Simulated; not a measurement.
**A two-dimensional sheet of HfSeS of the 1H type: a line through an energy map**

Method: DFT PBE+D3(BJ), scalar-relativistic, plane waves, PAW.

## 1. The system as given

The structure is trigonal, space group P3m1 (No. 156). The conventional cell has a = 3.362 Å, b = 3.362 Å, c = 32.000 Å, α = 90.00°, β = 90.00°, γ = 120.00°. Hf (site symmetry 3m) is surrounded by 3 S at 2.41 Å and 3 Se at 2.55 Å. Around S (site symmetry 3m) lie 3 Hf at 2.41 Å. Around Se (site symmetry 3m) lie 3 Hf at 2.55 Å.

As a file:

```xyz
3
Lattice="3.3620 0.0000 0.0000 -1.6810 2.9116 0.0000 0.0000 0.0000 32.0000" Properties=species:S:1:pos:R:3 pbc="T T T"
Hf    0.0000    0.0000   16.0712
S     0.0000    1.9411   17.5014
Se    0.0000    1.9411   14.4214
```


## 2. The scan

Atoms count from 1 in the order of the input.

The lattice constant and the thickness of a sheet are varied, nothing relaxed.

The axes are (1) lattice constant a of the sheet (both vectors scaled alike): 7 values from 3.362 to 3.791 Å; (2) thickness: height of S2 above Se3, all heights scaled alike: 7 values from 2.996 to 3.503 Å.

Nothing else is relaxed. Points are written as (first, second).

## 3. Point (3.362 Å, 3.080 Å)

The sheet is isolated along c: the input cuts the Coulomb interaction between periodic copies.

The input, input.yaml:

```yaml
crystal:
  lattice:
    - [3.362, 0.0, 0.0]
    - [-1.681, 2.9115774075, 0.0]
    - [0.0, 0.0, 32.0]
  atoms:
    - { symbol: Hf, position: [0.0, 0.0, 0.502225985] }
    - { symbol: S, position: [0.3333333333, 0.6666666667, 0.5469176229] }
    - { symbol: Se, position: [0.3333333333, 0.6666666667, 0.4506676229] }
  periodic: [true, true, false]
basis:
  ecutwfc: 420
kpoints:
  mp_grid: { grid: [9, 9, 1] }
hamiltonian:
  xc: pbe
  dispersion: d3bj
scf:
  occupations: { method: gaussian, width: 0.02 }
output:
  forces: true
  stress: true
  eigenvalues: true
```

The run is started by

```console
$ dft run input.yaml --threads 1 --pin off --max-ram 3072MiB --backend cpu --events-out ev --progress --plain --runs-dir out
```

Q: Estimate wall time and peak memory on 1 thread of Arm Neoverse V1, shared host.

About 16 s, with a peak of 0.48 GiB.
